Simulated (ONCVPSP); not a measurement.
**Pseudopotential generation for molybdenum: ONCV, LDA (Perdew-Wang 92)**

Do these settings give a usable potential? It is generated, then checked for transferability, scattering, ghosts and hardness.

The numbers are computed with ONCVPSP 4.0.1.1 (patched build) (LDA (Perdew-Wang 92), scalar-relativistic, spin-unpolarised reference atom).

### 1 Settings

The settings as typed:

* element: molybdenum (Mo, Z = 42)
* type: optimised norm-conserving Vanderbilt (ONCV)
* frozen core: [Ar] 3d10
* valence charge: 14
* reference configuration: 4s2 4p6 4d5 5s1
* partial waves: 4s+5s: rc 2.05 bohr, ncon 4, nbas 7, qcut 4.5 1/bohr, 2 projectors; 4p: rc 1.35 bohr, ncon 3, nbas 8, qcut 6.8 1/bohr, 2 projectors, debl 3.1 Ha; 4d: rc 1.45 bohr, ncon 4, nbas 8, qcut 6.5 1/bohr, 1 projector
* local potential: polynomial inside 1.00 bohr (lpopt 5, dvloc0 0 Ha)
* core correction: Teter function, fcfact 4.75, rcfact 1

An earlier all-electron run gives the scale for the radii.

All-electron outer shells of the reference configuration (LDA (PZ), scalar-relativistic, ld1.x):

| shell | level (eV) | outermost node (bohr) | outermost maximum (bohr) |
| --- | --- | --- | --- |
| 3d | -221.32 | – | 0.32 |
| 4s | -64.42 | 0.51 | 0.99 |
| 4p | -38.59 | 0.52 | 1.06 |
| 5s | -4.33 | 1.34 | 2.93 |
| 4d | -3.94 | 0.53 | 1.38 |
| 5p | -1.16 | 1.54 | 4.05 |

### 2 The generation run

Input file Mo.dat:

```
# ATOM AND REFERENCE CONFIGURATION
# atsym  z   nc   nv     iexc    psfile
  Mo 42.00    6    4  -001012      upf
#
#   n    l    f
    1    0    2.00
    2    0    2.00
    2    1    6.00
    3    0    2.00
    3    1    6.00
    3    2   10.00
    4    0    2.00
    4    1    6.00
    4    2    5.00
    5    0    1.00
#
# PSEUDOPOTENTIAL AND OPTIMIZATION
# lmax
    2
#
#   l,   rc,      ep,       ncon, nbas, qcut
    0    2.05    0.00    4    7    4.50
    1    1.35    0.00    3    8    6.80
    2    1.45    0.00    4    8    6.50
#
# LOCAL POTENTIAL
# lloc, lpopt,  rc(5),   dvloc0
    4    5    1.00    0.00
#
# VANDERBILT-KLEINMAN-BYLANDER PROJECTORs
# l, nproj, debl
    0    2    0.60
    1    2    3.10
    2    1    1.40
#
# MODEL CORE CHARGE
# icmod, fcfact, rcfact
    3    4.75    1.00
#
# LOG DERIVATIVE ANALYSIS
# epsh1, epsh2, depsh
   -4.00    5.00    0.02
#
# OUTPUT GRID
# rlmax, drl
    6.00    0.01
#
# TEST CONFIGURATIONS
# ncnf
    4
# nvcnf
#   n    l    f
    4
    4    0    2.00
    4    1    6.00
    4    2    5.00
    5    0    0.00
#
    4
    4    0    2.00
    4    1    6.00
    4    2    4.00
    5    0    0.00
#
    4
    4    0    2.00
    4    1    6.00
    4    2    3.00
    5    0    0.00
#
    4
    4    0    2.00
    4    1    6.00
    4    2    4.00
    5    0    2.00
#
```

Started as:

```sh
$ oncvpsp.x < Mo.dat > Mo.out
```

What the program wrote to Mo.out (without the consistency checks and plot data):

```text
ONCVPSP  (Optimized Norm-Conservinng Vanderbilt PSeudopotential)
scalar-relativistic version 4.0.1.1, modified

#   n    l    f        energy (Ha)
    1    0    2.00    -7.2745945E+02
    2    0    2.00    -1.0276783E+02
    2    1    6.00    -9.1942057E+01
    3    0    2.00    -1.7471346E+01
    3    1    6.00    -1.3923987E+01
    3    2   10.00    -8.1328390E+00
    4    0    2.00    -2.3675632E+00
    4    1    6.00    -1.4181508E+00
    4    2    5.00    -1.4452442E-01
    5    0    1.00    -1.5883059E-01

Reference configufation results
  iterations    26
  all-electron total energy (Ha)   -4.04441928D+03

Begin loop to  construct optimized pseudo wave functions
and semi-local pseudopoentials for all angular momenta

Calculating optimized projector #   1

 for l=   0

    Fraction of norm inside rc  0.980152
    Optimizing pswf for qcut=   4.50 a_B^-1,  ecut=  10.13 Ha
    Residual kinetic energy error=  6.65D-05 Ha

    Energy error per electron        Cutoff
         Ha          eV             Ha
         0.01000     0.27211        4.56
         0.00100     0.02721        5.89
         0.00010     0.00272        7.84
         0.00001     0.00027       28.33

Calculating optimized projector #   2

 for l=   0

    Fraction of norm inside rc  0.092539
    Optimizing pswf for qcut=   4.50 a_B^-1,  ecut=  10.13 Ha
    Residual kinetic energy error=  2.47D-04 Ha

    Energy error per electron        Cutoff
         Ha          eV             Ha
         0.01000     0.27211        3.50
         0.00100     0.02721        5.47
         0.00010     0.00272       17.16
         0.00001     0.00027       37.76

   Wellstate for l =  1  n =  6
     eigenvalue =   1.6818
     asymptotic potential =   2.1818
     half-point radius =  3.5963

Calculating optimized projector #   1

 for l=   1

    Fraction of norm inside rc  0.647912
    Optimizing pswf for qcut=   6.81 a_B^-1,  ecut=  23.19 Ha
    Residual kinetic energy error=  3.46D-04 Ha

    Energy error per electron        Cutoff
         Ha          eV             Ha
         0.01000     0.27211        9.02
         0.00100     0.02721       19.39
         0.00010     0.00272       77.33
         0.00001     0.00027      167.10

Calculating optimized projector #   2

 for l=   1

    Fraction of norm inside rc  0.059188
    Optimizing pswf for qcut=   6.81 a_B^-1,  ecut=  23.19 Ha
    Residual kinetic energy error=  3.06D-04 Ha

    Energy error per electron        Cutoff
         Ha          eV             Ha
         0.01000     0.27211        8.80
         0.00100     0.02721       18.75
         0.00010     0.00272       33.93
         0.00001     0.00027       94.11

Calculating optimized projector #   1

 for l=   2

    Fraction of norm inside rc  0.333777
    Optimizing pswf for qcut=   6.51 a_B^-1,  ecut=  21.19 Ha
    Residual kinetic energy error=  5.03D-04 Ha

    Energy error per electron        Cutoff
         Ha          eV             Ha
         0.01000     0.27211       14.63
         0.00100     0.02721       19.74
         0.00010     0.00272       40.02
         0.00001     0.00027      105.76

Construct Vanderbilt / Kleinmman-Bylander projectors

B matrix Hermiticity error, ll=   0
   1   2    1.8865E-04

  Orthonormal projector coefficients  1.1589E+01  1.4806E+00

B matrix Hermiticity error, ll=   1
   1   2   -3.5373E-04

  Orthonormal projector coefficients  1.0408E+01  1.7779E+00

Model core correction analysis
  based on d2Exc/dn_idn_j

d2excae - all-electron derivatives

   -3.098014D-02   -2.789254D-02   -1.466273D-02   -2.030657D-03
   -2.789270D-02   -2.643146D-02   -1.604415D-02   -2.748022D-03
   -1.466295D-02   -1.604426D-02   -1.691805D-02   -1.103924D-02
   -2.030663D-03   -2.747903D-03   -1.103537D-02   -2.519531D-02

d2excps - pseudofunction derivatives with no core correction

   -4.773999D-02   -3.285349D-02   -1.535000D-02   -3.484917D-03
   -3.285482D-02   -3.113867D-02   -1.795021D-02   -3.060558D-03
   -1.535045D-02   -1.795043D-02   -1.779303D-02   -1.107668D-02
   -3.485523D-03   -3.060459D-03   -1.107281D-02   -2.531431D-02

rms 2nd derivative error    4.780854E-03

rmatch, rhocmatch    0.7575   11.2639

Teter function model core charge with specified parameters

d2excps - pseudofunction derivatives with core correction

   -3.667574D-02   -2.980234D-02   -1.474176D-02   -2.567657D-03
   -2.980249D-02   -2.990782D-02   -1.765548D-02   -2.825402D-03
   -1.474197D-02   -1.765568D-02   -1.771526D-02   -1.103233D-02
   -2.567701D-03   -2.825288D-03   -1.102846D-02   -2.523737D-02

rms 2nd derivative error    1.908063E-03

Pseudoatom total energy  -68.591045

Diagnostic tests using Vanderbilt-Kleinman-Bylander pseudopotentials
  1 or more projectors used as specified by nproj input data

   l    rcore       rmatch      e in        delta e   norm test  slope test

   0   2.0570737   2.1195309  -2.3675632   0.0000013   1.0001379   1.0001220
   0   2.0570737   2.1195309  -0.1588306   0.0000011   1.0000224   1.0000181

   1   1.3532910   1.3943799  -1.4181508   0.0000916   1.0001355   1.0002708
   1   1.3532910   1.3943799   1.6818492  -0.0000024   1.0004442   1.0004442

   2   1.4540086   1.4981554  -0.1445244   0.0000075   1.0000102   1.0000191

 Testing for bound ghosts
   n   l    E NL Schr. Eq   E Basis Diag.   E Cutoff

   1   0       -2.367562       -2.367555     45.19
   2   0       -0.158829       -0.133808     45.19

   2   1       -1.418059       -1.417607    165.09

   3   2       -0.144517       -0.120564    121.56

 Testing for highly-localized positive-energy ghosts
       l    <radius>/rc     E Basis Diag.   E Cutoff

       0        0.678733        1.566123     45.19  WARNING - GHOST(+)

Test configuration 0

   n   l     f        eae           eps        diff
   1   0  2.0000 -727.45945105
   2   0  2.0000 -102.76783304
   2   1  6.0000  -91.94205732
   3   0  2.0000  -17.47134622
   3   1  6.0000  -13.92398728
   3   2 10.0000   -8.13283902
   4   0  2.0000   -2.36756320   -2.36756190    1.31D-06
   4   1  6.0000   -1.41815083   -1.41805919    9.16D-05
   4   2  5.0000   -0.14452442   -0.14451693    7.49D-06
   5   0  1.0000   -0.15883059   -0.15882949    1.10D-06

    Total energies and differences
      AE_ref= -4.04441928D+03  AE_tst= -4.04441928D+03  dif=  0.00D+00
      PS_ref= -6.85910451D+01  PS_tst= -6.85910451D+01  dif= -4.26D-14
      PSP excitation error=  4.26D-14

Test configuration 1

   n   l     f        eae           eps        diff
   1   0  2.0000 -727.71109662
   2   0  2.0000 -103.01559804
   2   1  6.0000  -92.19009425
   3   0  2.0000  -17.72022249
   3   1  6.0000  -14.17284827
   3   2 10.0000   -8.38138147
   4   0  2.0000   -2.61900844   -2.62055368   -1.55D-03
   4   1  6.0000   -1.67066801   -1.67103382   -3.66D-04
   4   2  5.0000   -0.39170803   -0.39167051    3.75D-05

    Total energies and differences
      AE_ref= -4.04441928D+03  AE_tst= -4.04415550D+03  dif=  2.64D-01
      PS_ref= -6.85910451D+01  PS_tst= -6.83271553D+01  dif=  2.64D-01
      PSP excitation error= -1.06D-04

Test configuration 2

   n   l     f        eae           eps        diff
   1   0  2.0000 -728.14659595
   2   0  2.0000 -103.45544165
   2   1  6.0000  -92.62956631
   3   0  2.0000  -18.15775274
   3   1  6.0000  -14.61036340
   3   2 10.0000   -8.81934095
   4   0  2.0000   -3.04557726   -3.04680214   -1.22D-03
   4   1  6.0000   -2.09099591   -2.09094254    5.34D-05
   4   2  4.0000   -0.77384538   -0.77368904    1.56D-04

    Total energies and differences
      AE_ref= -4.04441928D+03  AE_tst= -4.04357849D+03  dif=  8.41D-01
      PS_ref= -6.85910451D+01  PS_tst= -6.77502279D+01  dif=  8.41D-01
      PSP excitation error= -2.55D-05

Test configuration 3

   n   l     f        eae           eps        diff
   1   0  2.0000 -728.66601074
   2   0  2.0000 -103.98161505
   2   1  6.0000  -93.15524050
   3   0  2.0000  -18.67785828
   3   1  6.0000  -15.13042483
   3   2 10.0000   -9.34027545
   4   0  2.0000   -3.54196536   -3.54323808   -1.27D-03
   4   1  6.0000   -2.57763578   -2.57669121    9.45D-04
   4   2  3.0000   -1.21686539   -1.21624933    6.16D-04

    Total energies and differences
      AE_ref= -4.04441928D+03  AE_tst= -4.04258764D+03  dif=  1.83D+00
      PS_ref= -6.85910451D+01  PS_tst= -6.67596900D+01  dif=  1.83D+00
      PSP excitation error=  2.85D-04

Test configuration 4

   n   l     f        eae           eps        diff
   1   0  2.0000 -727.56111573
   2   0  2.0000 -102.87695370
   2   1  6.0000  -92.05059676
   3   0  2.0000  -17.57834380
   3   1  6.0000  -14.03100008
   3   2 10.0000   -8.24046654
   4   0  2.0000   -2.46656488   -2.46431673    2.25D-03
   4   1  6.0000   -1.51224588   -1.51142258    8.23D-04
   4   2  4.0000   -0.21308219   -0.21316360   -8.14D-05
   5   0  2.0000   -0.18646393   -0.18634843    1.15D-04

    Total energies and differences
      AE_ref= -4.04441928D+03  AE_tst= -4.04441398D+03  dif=  5.30D-03
      PS_ref= -6.85910451D+01  PS_tst= -6.85857163D+01  dif=  5.33D-03
      PSP excitation error= -2.42D-05
```

Run time: 4.9 s. Hardware: 1 thread of Neoverse-N1, shared host.

All-electron and pseudo partial waves u(r) = r·R(r), from the program's wave files:

```
r (bohr)    4p AE   4p PS
   0.103   0.2990  0.0213
   0.205  -0.2579  0.0833
   0.308  -0.5358  0.1826
   0.410  -0.3876  0.3083
   0.513  -0.0395  0.4515
   0.615   0.3260  0.5975
   0.718   0.6300  0.7366
   0.820   0.8397  0.8524
   0.923   0.9637  0.9365
   1.025   1.0145  0.9830
   1.128   1.0119  0.9933
   1.230   0.9728  0.9680
   1.332   0.9110  0.9108
   1.435   0.8359  0.8358
   1.538   0.7555  0.7554
   1.640   0.6758  0.6757
   1.743   0.5983  0.5983
   1.845   0.5266  0.5265
   1.948   0.4602  0.4601
   2.050   0.4007  0.4007
   2.153   0.3471  0.3471
   2.255   0.3002  0.3001
   2.358   0.2584  0.2584
   2.460   0.2223  0.2223
   2.562   0.1909  0.1909
   2.665   0.1634  0.1634
```

Densities times 4π (e/bohr³); a dash where the program caps the true core:

```
r (bohr)  pseudo valence  true core  model core
   0.103           6.415          –       50.46
   0.308           7.818          –       31.45
   0.513           9.925          –       11.66
   0.718           11.21      16.61       2.251
   0.923           10.42      2.186      0.1537
   1.128           7.877     0.2882   5.022e-05
   1.332           5.025    0.03969   0.0007727
   1.538           2.911    0.00559   5.302e-06
   1.743           1.669  0.0008235   3.075e-05
   1.948          0.9819  0.0001253   1.925e-06
   2.153          0.6058  1.958e-05   2.391e-06
   2.358          0.3934  3.071e-06           0
   2.562          0.2678  5.307e-07           0
```

### 3 The configuration tests of the same run

The tests as a table, with energies relative to 4s2 4p6 4d5 5s1.

```csv
valence configuration,charge,ΔE all-electron (eV),error AE − PS (meV)
4s2 4p6 4d5 5s0,+1,7.178,-2.9
4s2 4p6 4d4 5s0,+2,22.879,-0.7
4s2 4p6 4d3 5s0,+3,49.841,+7.8
4s2 4p6 4d4 5s2,0,0.144,-0.7
```

### 4 Scattering by logarithmic derivatives

Taken from the files of the generation run. The phase is arctan(r·R′/R) of the radial function R, unwrapped, with energies in Ha. A pole is an energy at which the radial function vanishes at the test radius. The pseudo phase is shifted by a multiple of π to meet the all-electron one at the reference energy. Levels narrower than the energy grid can be missing from the poles. The last column is the largest difference on the grid between −0.5 and +0.5 Ha.

```tsv
channel	radius (bohr)	reference (Ha)	poles AE	poles PS	window around the reference with phases within 0.05 rad (Ha)	largest difference near zero (rad)
s	2.08	-0.16	-2.23, 3.37	-2.23, 1.48, 3.62	below 1.3	0.005
p	1.37	-1.42	1.05	1.05	the whole range	0.000
d	1.47	-0.14	2.48	2.38	below 4.2	0.001
```

Phases (rad) along the scan:

```
E (Ha)    s AE    s PS    p AE    p PS
 -3.98   1.313   1.312   0.892   0.891
 -3.50   1.266   1.266   0.692   0.690
 -3.02   1.155   1.155   0.340   0.339
 -2.54  -0.258  -0.259  -0.203  -0.204
 -2.06  -1.684  -1.684  -0.727  -0.727
 -1.58  -1.829  -1.829  -1.054  -1.054
 -1.10  -1.948  -1.948  -1.243  -1.243
 -0.62  -2.131  -2.132  -1.361  -1.361
 -0.14  -2.544  -2.544  -1.442  -1.442
  0.34  -3.459  -3.463  -1.502  -1.502
  0.82  -4.136  -4.152  -1.550  -1.550
  1.30  -4.402  -4.459  -1.591  -1.591
  1.78  -4.530  -7.609  -1.629  -1.629
  2.26  -4.606  -7.721  -1.664  -1.664
  2.74  -4.659  -7.780  -1.701  -1.701
  3.22  -4.700  -7.823  -1.740  -1.741
  3.70  -4.737  -7.859  -1.786  -1.787
  4.18  -4.774  -7.893  -1.841  -1.843
  4.66  -4.816  -7.928  -1.913  -1.919
```

### 5 Convergence and ghost test

Read off the output, the cutoffs (Ha) at which the residual kinetic energy of the hardest occupied pseudo-wave falls to 1 and 0.1 mHa per electron: 20 Ha and 77 Ha.

The program's own ghost test: no bound ghost flagged; GHOST(+) flagged for s at 42.6 eV.

Cutoff (Ha) at which the first wave of each channel reaches a given error (Ha per electron):

```
  error     s      p      d
1.0e-02   4.6    9.0   14.6
3.2e-03   5.2   12.3   17.2
1.0e-03   5.9   19.4   19.7
3.2e-04   6.8   23.9   22.9
1.0e-04   7.8   77.3   40.0
3.2e-05  21.2  123.0   92.4
1.0e-05  28.3  167.1  105.8
```

### 6 Outcome

```
                                                quantity                          value
  cutoffs for 1 and 0.1 mHa per electron, occupied waves                20 Ha and 77 Ha
                                            bound ghosts                     none found
                                          GHOST(+) flags                     s at 43 eV
                            largest test error (AE − PS)  +7.8 meV, for 4s2 4p6 4d3 5s0
largest phase difference near zero energy, channels read                      0.005 rad
 rms error of d²Exc/dn², without and with the model core              4.78 and 1.91 mHa
```

In words: By total energies transferability is good: the largest error is 7.8 meV on 49.8 eV, for 4s2 4p6 4d3 5s0. It counts as of middling hardness, with 20 Ha needed at the looser tolerance. The tighter tolerance needs 77 Ha, and converged work needs a cutoff nearer that. The program's ghost test flags no bound state. Near zero energy the phases of the channels with partial waves agree within 0.005 rad. The program also flags highly localised states, GHOST(+) (s). These are tests on the free atom; a crystal test is still owed.
